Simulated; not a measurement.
# Be2TeO (ordered alloy on zincblende lattice): maximally localised Wannier functions, part 4 of 4

Where do the localised orbitals of Be2TeO (ordered alloy on zincblende lattice) sit, how far are they spread, and how do the settings change that? The runs, in order: PBE, anion s p, 6×6×6; PBE, anion s p, 4×4×4; PBE, anion s p, 8×8×8; PBE, anion p, 6×6×6; PBE, cation s and anion p, disentangled, 6×6×6; r2SCAN, anion s p, 6×6×6; r2SCAN, anion p, 6×6×6; r2SCAN, cation s and anion p, disentangled, 6×6×6 (level, trial orbitals, Wannier mesh).

Plane waves, PAW; no spin-orbit coupling unless a run is so named. Earlier steps stand in the parts before.

**9. r2SCAN, cation s and anion p, disentangled, 6×6×6**

input.yaml reads:

```yaml
crystal:
  lattice:
    - [1.7423107736, 1.0059235942, 5.5594091154]
    - [-1.7423107736, 1.0059235942, 5.5594091154]
    - [0.0, -2.0118471883, 5.5594091154]
  atoms:
    - { symbol: O, position: [0.0041524289, 0.0041524289, 0.0041524289] }
    - { symbol: Te, position: [0.5013081367, 0.5013081367, 0.5013081367] }
    - { symbol: Be, position: [0.6457951612, 0.6457951612, 0.6457951612] }
    - { symbol: Be, position: [0.0987442733, 0.0987442733, 0.0987442733] }
kpoints:
  mp_grid: { grid: [6, 6, 6] }
  band_path:
    path:
      - [[0.0, 0.0, 0.0], [-0.5, -0.5, -0.5], [-0.5, -0.1884930340373, -0.8115069659627]]
      - [[-0.1884930340373, 0.1884930340373, -0.5], [2.473685193233e-16, 7.067103701977e-17, -0.5], [0.0, 0.0, 0.0], [3.226439458322e-16, 0.3442465170187, -0.3442465170187]]
      - [[-0.3442465170187, 3.243865817082e-17, -0.6557534829813], [-0.5, -7.923250632944e-17, -0.5], [0.0, 0.0, 0.0]]
    npoints: 10
hamiltonian:
  xc: r2scan
scf:
  occupations: { method: fermi_dirac, width: 0.02 }
  n_extra_bands: 8
output:
  forces: false
  stress: false
  eigenvalues: true
  wannier:
    kmesh: [6, 6, 6]
    projections:
      - { species: Be, l: s, shell: 2 }
      - { species: O, l: p, shell: 2 }
      - { species: Te, l: p, shell: 5 }
    minimise: true
    write_hr: true
    conv_tol: 1.0e-08
    max_iter: 3000
    disentanglement: { window: [-0.49, 21.51], frozen_window: [2.51, 10.31] }
```

Run with:

```
> dft run input.yaml --threads 4 --pin off --max-ram 3686MiB --backend cpu --events-out ev --progress --plain --runs-dir out
```

Log:

```text
Warning: RAYON_NUM_THREADS=4 ignored (pool sized by the plan → 4); use --threads N
basis.fft_grid_basis auto: the FFT boxes are laid along the combinations [[1, 0, -1], [0, 1, -1], [0, 0, 1]] of the cell's own vectors, 3.485, 3.485 and 5.912 Å long. The dense box has 27×27×45 points. Along the cell's own vectors, as sized, it would have 45×45×45, 2.78 times as many. Of the 6 symmetry operations that the crystal satisfies within crystal.symmetry.tolerance (time reversal apart; of a slab, those that keep its plane) the dense box along the cell's own vectors carries 6, and the one as laid loses 4 of those. basis.fft_grid_basis: typed keeps the cell's own vectors: state it where this run's energies or levels are differenced outside the engine with another run's, or held beside a run that keeps those vectors.
scf.n_extra_bands = 8 over 13 filled bands (N_el = 26.0): the run solves 21 bands
Engine: dft, aarch64-unknown-linux-gnu
Pseudopotentials: kind: paw
Pseudopotential: O, paw, valence charge 6, recommended cutoff 500 eV (meta_gga), O.paw
Pseudopotential: Te, paw, valence charge 16, recommended cutoff 500 eV (meta_gga), Te.paw
Pseudopotential: Be, paw, valence charge 2, recommended cutoff 500 eV (meta_gga), Be.paw
Functional definition: r2SCAN
  parameter k0 = 0.174
  parameter k1 = 0.065
  parameter a1 = 4.9479
  exchange = r2scan_x(k0 = k0, k1 = k1, a1 = a1)
  correlation = r2scan_c
Crystal: 4 atoms, lattice volume = 58.462 Å³
Basis set: ecut = 500 eV, 1479 PW (Γ), FFT grids on a1−a3, a2−a3, a3, exchange–correlation on 108×108×180 points (64 copies of the dense FFT grid, shifted against one another)
Bands: 21, of which v1, the nominal top of the filled ones, is band 13 counted from 1 (12 counted from 0)
Symmetry: 6 space group operations
Space group: R3m (ITA 160), of the structure as read, at distance tolerance 3.9e-5 Å
k-points: 32 of 216 (time reversal used)
Non-local potential: O, projectors of the file, l = 0: 2, l = 1: 2, l = 2: 1
Non-local potential: Te, projectors of the file, l = 0: 2, l = 1: 2, l = 2: 2, l = 3: 2
Non-local potential: Be, projectors of the file, l = 0: 2, l = 1: 2, l = 2: 1
PAW form: soft (Blöchl's): semilocal exchange-correlation on the pseudo side does not see the compensation charge
PAW frozen core: O, regenerated for the run's functional (the file was generated under x = pbe(κ = 0.804, μ = 0.2195149727645171), c = pbe(β = 0.06672455060314922))
PAW frozen core: Te, regenerated for the run's functional (the file was generated under x = pbe(κ = 0.804, μ = 0.2195149727645171), c = pbe(β = 0.06672455060314922))
PAW frozen core: Be, regenerated for the run's functional (the file was generated under x = pbe(κ = 0.804, μ = 0.2195149727645171), c = pbe(β = 0.06672455060314922))
PAW one-centre angular grid: O, 302 points (default); XC on 160 Gauss nodes
PAW one-centre angular grid: Te, 590 points (default); XC on 160 Gauss nodes
PAW one-centre angular grid: Be, 302 points (default); XC on 255 of its mesh's 2635 points in the sphere
Initial density: superposition of atomic densities (neutral atoms: chi_scale 0, normalization atom), corrected by the library's trained network
Initial wavefunctions: pseudopotential atomic-orbital guess
Functional: x = r2scan, c = r2scan; τ floored in thin density (d = 2e-4 eV/Å³)
SCF iter   1: F=—  HF=-7750.807295 eV  |F-HF|=—  |Δ(HF+E_count)|=         —  Δρ=8.03e-3  dr2=7.28e-2  dr2_τ=8.72e-2  ethr=1.77e-3  ⟨swp⟩=6.2  Hψ=3834  notcnv=0  defer=1
preconditioner: auto → none  [insulator: Δε(μ)=0.105 eV  Ē_g=12.251 eV  σ=0.020 eV  W_gap=0.50  n_scr=16 (ndim 8)  ℏωp=18.2 eV  f_vac=0.000  D(μ)=0.89/eV (n_scr^D=2)  ε∞_Penn≈3.2]
SCF iter   2: F=—  HF=-7750.938518 eV  |F-HF|=—  |Δ(HF+E_count)|=   1.31e-1  Δρ=3.63e-3  dr2=7.46e-3  dr2_τ=5.77e-4  ethr=2.80e-4  ⟨swp⟩=3.0  Hψ=1504  notcnv=0  defer=57
SCF iter   3: F=—  HF=-7750.939257 eV  |F-HF|=—  |Δ(HF+E_count)|=   7.39e-4  Δρ=2.56e-3  dr2=3.46e-3  dr2_τ=1.75e-4  ethr=2.87e-5  ⟨swp⟩=3.9  Hψ=1271  notcnv=0  defer=57
SCF iter   4: F=—  HF=-7750.939686 eV  |F-HF|=—  |Δ(HF+E_count)|=   4.29e-4  Δρ=1.78e-3  dr2=2.08e-3  dr2_τ=1.82e-4  ethr=1.33e-5  ⟨swp⟩=2.0  Hψ=1057  notcnv=0  defer=57
SCF iter   5: F=—  HF=-7750.939400 eV  |F-HF|=—  |Δ(HF+E_count)|=   2.87e-4  Δρ=2.83e-4  dr2=5.46e-5  dr2_τ=2.55e-6  ethr=8.01e-6  ⟨swp⟩=2.0  Hψ=970  notcnv=0  defer=57
SCF iter   6: F=—  HF=-7750.939399 eV  |F-HF|=—  |Δ(HF+E_count)|=   9.07e-7  Δρ=1.19e-4  dr2=6.74e-6  dr2_τ=2.47e-7  ethr=2.10e-7  ⟨swp⟩=2.6  Hψ=952  notcnv=0  defer=57
SCF iter   7: F=—  HF=-7750.939402 eV  |F-HF|=—  |Δ(HF+E_count)|=   2.70e-6  Δρ=4.26e-5  dr2=1.12e-6  dr2_τ=2.72e-8  ethr=2.59e-8  ⟨swp⟩=2.7  Hψ=875  notcnv=0  defer=57
SCF iter   8: F=—  HF=-7750.939402 eV  |F-HF|=—  |Δ(HF+E_count)|=   3.08e-7  Δρ=1.02e-5  dr2=1.75e-7  dr2_τ=2.64e-9  ethr=4.29e-9  ⟨swp⟩=2.9  Hψ=1021  notcnv=0  defer=57
SCF iter   9: F=-7750.939402 eV  HF=-7750.939402 eV  |F-HF|=2.80e-9  |Δ(HF+E_count)|=   3.34e-8  Δρ=2.83e-6  dr2=2.65e-9  dr2_τ=1.42e-10  ethr=3.85e-10  ⟨swp⟩=8.2  Hψ=2190  notcnv=0
SCF 1 converged in 9 iterations: F = -7750.939402 eV  dr2 = 2.65e-9
NSCF: frozen V_eff on 73 k-points
NSCF: frozen V_eff on 34 k-points
the Wannier pass solved 34 of the 216 points of its mesh, and has the states at the others by symmetry: states obtained by the crystal's operations at points that were solved too leave a residual of 2.47e-13 eV (read by the count's bands and the next), within 5.56e-6 eV
NSCF: frozen V_eff on 34 k-points
the Wannier pass solved 34 of the 216 points of its mesh, and has the states at the others by symmetry: states obtained by the crystal's operations at points that were solved too leave a residual of 3.62e-13 eV (read by the count's bands and the next), within 5.56e-6 eV
SCF converged after 9 iterations
Free energy (F): -7750.939402 eV
Harris-Foulkes:  -7750.939402 eV  (|F-HF|=2.80e-9)
Internal energy: -7750.938191 eV  (E = F + TS)
E sigma→0 (E₀):  -7750.938796 eV
Entropy (-TS):   -0.001211 eV (-0.303 meV/atom)
Fermi energy:    9.395350 eV
--- Per-component energies (eV) ---
  E_band       = -273.853225
  E_kinetic    = 395.048833
  E_local      = -1745.092303  (includes V_loc(G=0)·N_el)
  E_nonlocal   = -254.360555
  E_hartree    = 1003.971853
  E_xc         = -225.994534
  E_vxc        = -261.720823  (∫ρ·V_xc dr)
  E_paw        = -4968.232108  (= ΣΔE_a)
  E_vpaw       = -431.362253  (= ΣTr[D̂ρ^β])
  E_aug_tail   = 0.000961  (compensation charges beyond the density's cutoff)
  E_vtau       = 15.689983  (kinetic-family band-sum trace: ∫τ·v_τ [+ j·A + Jᵃ·Aᵃ] dr)
  E_ewald      = -1956.509198
  E_core_change = 0.228860  (= ΣΔE_core)
  E_smearing   = -0.001211  (= −TS)
  E_closure    = 0.000000  (closes the sum)
  Σ components = -7750.939402   (vs F -7750.939402, Δ=0.00e0)
--- Band table (eV; the first three rows and the last of 32) ---
  k-point 0: bands = ["-28.8870", "-28.8653", "-28.8653", "-28.8282", "-28.8282", "-12.4119", "-5.1980", "0.9332", "3.6389", "3.6389", "5.3813", "8.5025", "9.5121", "9.5121", "14.1442", "14.1442", "14.6063", "14.8300", "14.8300", "16.2750", "18.3891"]
  k-point 1: bands = ["-28.8835", "-28.8674", "-28.8649", "-28.8285", "-28.8221", "-12.3517", "-4.8381", "1.2473", "3.0126", "3.4832", "5.2198", "7.0745", "8.6108", "9.3935", "13.5142", "13.7340", "14.7552", "15.7091", "15.9222", "17.2027", "18.7787"]
  k-point 2: bands = ["-28.8787", "-28.8708", "-28.8651", "-28.8278", "-28.8090", "-12.2279", "-3.8855", "1.8653", "2.2496", "3.1968", "3.7200", "4.8795", "7.4392", "10.7927", "12.4473", "13.0172", "15.0915", "15.2795", "16.9907", "17.7298", "18.9544"]
  k-point 31: bands = ["-28.8870", "-28.8653", "-28.8653", "-28.8282", "-28.8282", "-12.4025", "-5.3412", "2.4811", "3.0522", "3.6541", "3.6541", "9.2986", "9.2986", "10.6074", "12.8769", "14.3251", "14.3251", "15.4465", "15.7311", "15.7311", "18.8188"]
Wannier search: line search 1 of at most 3000: gauge-dependent spread (as the search counts it) 9.3343011 Å², largest recent change 4.8e0 Å² and fall left 1.0e0 Å² against conv_tol 1.0e-8 Å², 0 stops escaped
```

Wall time 11 s (4 threads of Arm Neoverse V1, shared host); peak memory 0.54 GiB.

The windows are typed on the program's own energy scale, on which the last band filled by count tops at 9.51 eV (the bands overlap, so it is not filled everywhere).

The head of wannier.spreads.toml:

```toml
omega_i_ang2 = 15.906786332207957
omega_d_ang2 = 0.1176973254602074
omega_od_ang2 = 1.2940692320627212
omega_total_ang2 = 17.318552889730885
least_projectability = 0.0007900392653044262
b_vectors_match_mmn = true
n_iter = 54
converged = true
rejected_fitted_steps = 3
dis_converged = true
dis_n_iter = 1012
dis_n_moved = 0
dis_level_miss = 0.015700541634335728
```

The functions (centres in Å, on-site energies from the highest level of the last filled band):

```
n       x       y       z  spread (Å²)  on-site (eV)  nearest atoms  distance (Å)
1   0.000   0.000  11.525        2.406         1.295            Be3          0.75
2   0.000   0.000   2.569        4.076         2.668            Be4          0.92
3  -0.079   0.046   0.057        0.956        -6.200             O1          0.09
4   0.079   0.046   0.057        0.956        -6.201             O1          0.09
5   0.000  -0.092   0.057        0.956        -6.201             O1          0.09
6  -0.010   0.006   8.878        2.612        -4.375            Te2          0.52
7   0.066   0.099   8.036        2.679        -3.738            Te2          0.35
8  -0.053  -0.107   8.036        2.679        -3.738            Te2          0.35
```

Along the path each interpolated band stays within 0.21, 0.10, 0.03, 0.04, 0.05, 0.05, 0.70, 0.88 eV of the nearest computed level, from the lowest band up; bands outside the frozen window needn't match, and between the mesh's points a coarse mesh lets the others stray too.

The least projectability is 0.00: some state is hardly reached by the trial orbitals.

**10. Comparison**

```
                                              run  functions  total spread (Å²)  invariant part (Å²)  mean spread (Å²)  largest miss of a band (eV)   time
                            PBE, anion s p, 6×6×6          8             10.263                8.993             1.283                         0.11  4.2 s
                            PBE, anion s p, 4×4×4          8              9.507                8.243             1.188                         0.26    3 s
                            PBE, anion s p, 8×8×8          8             10.631                9.372             1.329                         0.04    6 s
                              PBE, anion p, 6×6×6          6             11.452               11.118             1.909                         0.10  3.7 s
   PBE, cation s and anion p, disentangled, 6×6×6          8             17.066               15.932             2.133                         1.13   10 s
                         r2SCAN, anion s p, 6×6×6          8              9.993                8.718             1.249                         0.08  8.6 s
                           r2SCAN, anion p, 6×6×6          6             11.200               10.878             1.867                         0.07  8.3 s
r2SCAN, cation s and anion p, disentangled, 6×6×6          8             17.319               15.907             2.165                         0.88   11 s
```

**11. What came out**

The summary covers parts 1 to 4.

| quantity | value |
| --- | --- |
| total spread, PBE, anion s p, 6×6×6 | 10.26 Å² over 8 functions |
| total spread, PBE, anion s p, 4×4×4 | 9.51 Å² over 8 functions |
| total spread, PBE, anion s p, 8×8×8 | 10.63 Å² over 8 functions |
| total spread, PBE, anion p, 6×6×6 | 11.45 Å² over 6 functions |
| total spread, PBE, cation s and anion p, disentangled, 6×6×6 | 17.07 Å² over 8 functions |
| total spread, r2SCAN, anion s p, 6×6×6 | 9.99 Å² over 8 functions |
| total spread, r2SCAN, anion p, 6×6×6 | 11.20 Å² over 6 functions |
| total spread, r2SCAN, cation s and anion p, disentangled, 6×6×6 | 17.32 Å² over 8 functions |
| centres of the first set | 0.39 to 0.81 Å from the nearest atom |

What this shows: With PBE, anion s p, 6×6×6 the 8 functions move off the atoms, with a mean spread of 1.28 Å²; 88 % of the total is gauge invariant. The total spread goes from 9.51 Å² on 4×4×4 to 10.63 Å² on 8×8×8: finite differences in k understate it on coarse meshes, while the largest miss of a band goes from 0.26 to 0.04 eV. On one set and mesh the functional gives 10.26 (PBE), 9.99 (r2SCAN) Å². The disentangled models miss some band by up to 1.1 eV, which may lie outside their frozen windows.
